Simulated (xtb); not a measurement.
**CH5FOSi2 (SMILES F[SiH]1C[SiH2]O1): GFN2-xTB**

Wanted: a geometry optimisation of CH5FOSi2. 

The calculation is run with xtb 6.7.1 later snapshot.

6 further runs of the same task are left out: 6 set aside as unsound or not needed.

## (1) The structure to begin with

CH5FOSi2 has 10 atoms, charge 0, and is taken as a singlet. SMILES: `F[SiH]1C[SiH2]O1`. Geometry: a rough force-field guess. The run starts from this shape.

Bond lengths: F1–Si2 1.580 Å, Si2–C3 1.863 Å, C3–Si4 1.924 Å, Si2–O5 1.656 Å, Si4–O5 1.687 Å, Si2–H6 1.498 Å, C3–H7 1.057 Å, C3–H8 1.146 Å, Si4–H9 1.422 Å, Si4–H10 1.511 Å. Some angles: F1–Si2–C3 110.1°, F1–Si2–O5 108.2°, C3–Si2–O5 90.6°, Si2–C3–Si4 81.0°, C3–Si4–O5 87.7°, Si2–O5–Si4 94.7°, F1–Si2–H6 116.0°, C3–Si2–H6 115.6°, O5–Si2–H6 113.5°, Si2–C3–H7 120.1°.

## (2) A geometry optimisation at GFN2-xTB

Contents of coord:

```
$coord
     -4.243946930685     -0.793118054505      0.298765700303  f
     -1.981755786895      1.093395535708      0.784992232170  si
      0.418385363992      0.789905520094     -1.773696940574  c
      1.803365640730     -1.596062684859      0.593185030520  si
     -0.021920823046     -0.240184190440      2.827975145502  o
     -2.701552467765      3.741468754147      1.476443021170  h
     -0.104690827304      0.049321851853     -3.554196895196  h
      1.777476392823      2.459856496425     -2.005944281290  h
      4.414022281901     -1.366838905942      1.191094376352  h
      0.797653397205     -4.234309327449      0.166862816804  h
$end
```

The run is started by

```bash
$ xtb coord --gfn2 --json -o > out.txt 2> xtb.err
```

What it wrote:

```text
* xtb version 6.7.1
[...]
          :  # basis functions                  37          :
[...]
          :  # electrons                        30          :
[...]
          :  Hamiltonian                  GFN2-xTB          :
[...]
          :  net charge                          0          :
          :  unpaired electrons                  0          :
[...]
   *** convergence criteria satisfied after 15 iterations ***
[...]
   *** GEOMETRY OPTIMIZATION CONVERGED AFTER 14 ITERATIONS ***
[...]
   *** convergence criteria satisfied after 3 iterations ***
[...]
         ::                     SUMMARY                     ::
         :::::::::::::::::::::::::::::::::::::::::::::::::::::
         :: total energy             -17.073222083868 Eh    ::
         :: gradient norm              0.000453498892 Eh/a0 ::
         :: HOMO-LUMO gap              4.930098641882 eV    ::
         ::.................................................::
         :: SCC energy               -17.194050789181 Eh    ::
         :: -> isotropic ES            0.074476464668 Eh    ::
         :: -> anisotropic ES         -0.001892149374 Eh    ::
         :: -> anisotropic XC         -0.001580483075 Eh    ::
         :: -> dispersion             -0.006455119297 Eh    ::
         :: repulsion energy           0.120828705313 Eh    ::
         :: add. restraining           0.000000000000 Eh    ::
         :: total charge               0.000000000000 e     ::
         :::::::::::::::::::::::::::::::::::::::::::::::::::::
[...]
        15        2.0000           -0.3984107             -10.8413 (HOMO)
        16                         -0.2172329              -5.9112 (LUMO)
[...]
     #   Z          covCN         q      C6AA      α(0)
     1   9          0.705    -0.267    11.958     4.083
     2  14          4.066     0.635    93.456    18.486
     3   6          3.595    -0.273    26.847     7.501
     4  14          4.275     0.558    95.263    18.663
     5   8          1.537    -0.505    23.085     6.481
     6   1          0.924    -0.062     4.411     3.284
     7   1          0.925     0.039     2.461     2.453
     8   1          0.925     0.028     2.612     2.527
     9   1          0.921    -0.083     4.991     3.494
    10   1          0.921    -0.071     4.656     3.375
[...]
     #   Z sym  total        # sym  WBO       # sym  WBO       # sym  WBO
 ---------------------------------------------------------------------------
     1   9      1.195 --     2      1.081
     2  14      3.900 --     1      1.081     5      1.044     3      0.902
                             6      0.872
     3   6      3.970 --     8      0.987     7      0.980     2      0.902
                             4      0.896
     4  14      3.660 --     5      0.994     3      0.896    10      0.883
                             9      0.880
     5   8      2.225 --     2      1.044     4      0.994
     6   1      0.996 --     2      0.872
     7   1      0.998 --     3      0.980
     8   1      0.999 --     3      0.987
     9   1      0.993 --     4      0.880
    10   1      0.995 --     4      0.883
[...]
molecular dipole:
                 x           y           z       tot (Debye)
 q only:        0.859       0.272      -0.505
   full:        0.789       0.323      -0.455       2.457
molecular quadrupole (traceless):
[...]
          | TOTAL ENERGY              -17.073222083868 Eh   |
          | GRADIENT NORM               0.000453498892 Eh/α |
          | HOMO-LUMO GAP               4.930098641882 eV   |
           -------------------------------------------------
[...]
```

Standard error:

```text
normal termination of xtb
```

Wall time 0.083 s (1 thread of Arm Neoverse V2, shared host).

Step by step:

| step | energy from the first frame kept (eV) |
| --- | --- |
| 0 | 0.0000 |
| 1 | -0.2467 |
| 2 | -0.3069 |
| 3 | -0.3261 |
| 4 | -0.3372 |
| 5 | -0.3473 |
| 6 | -0.3545 |
| 7 | -0.3598 |
| 8 | -0.3618 |
| 9 | -0.3626 |
| 10 | -0.3630 |
| 11 | -0.3631 |
| 12 | -0.3632 |
| 13 | -0.3632 |

After the run. Bond lengths: F1–Si2 1.605 Å, Si2–C3 1.905 Å, C3–Si4 1.922 Å, Si2–O5 1.649 Å, Si4–O5 1.672 Å, Si2–H6 1.441 Å, C3–H7 1.086 Å, C3–H8 1.085 Å, Si4–H9 1.454 Å, Si4–H10 1.454 Å. Some angles: F1–Si2–C3 113.6°, F1–Si2–O5 108.4°, C3–Si2–O5 89.0°, Si2–C3–Si4 83.3°, C3–Si4–O5 87.7°, Si2–O5–Si4 100.0°, F1–Si2–H6 107.6°, C3–Si2–H6 124.6°, O5–Si2–H6 111.6°, Si2–C3–H7 115.8°.

## (3) Summary of results

At GFN2-xTB:

| quantity | value |
| --- | --- |
| total energy at the end | -17.07322 Eh |
| dipole moment | 2.46 D |
| HOMO energy | -10.84 eV |
| LUMO energy | -5.91 eV |
| HOMO–LUMO gap | 4.93 eV |
| dispersion energy | -16.95 kJ/mol |
| mean polarisability (D4 model) | 70.3 bohr³ |

In words: At the final geometry: Bond lengths: F1–Si2 1.605 Å, Si2–C3 1.905 Å, C3–Si4 1.922 Å, Si2–O5 1.649 Å, Si4–O5 1.672 Å, Si2–H6 1.441 Å, C3–H7 1.086 Å, C3–H8 1.085 Å, Si4–H9 1.454 Å, Si4–H10 1.454 Å. Some angles: F1–Si2–C3 113.6°, F1–Si2–O5 108.4°, C3–Si2–O5 89.0°, Si2–C3–Si4 83.3°, C3–Si4–O5 87.7°, Si2–O5–Si4 100.0°, F1–Si2–H6 107.6°, C3–Si2–H6 124.6°, O5–Si2–H6 111.6°, Si2–C3–H7 115.8°. The optimisation took 14 steps and changed the energy by -0.363 eV.
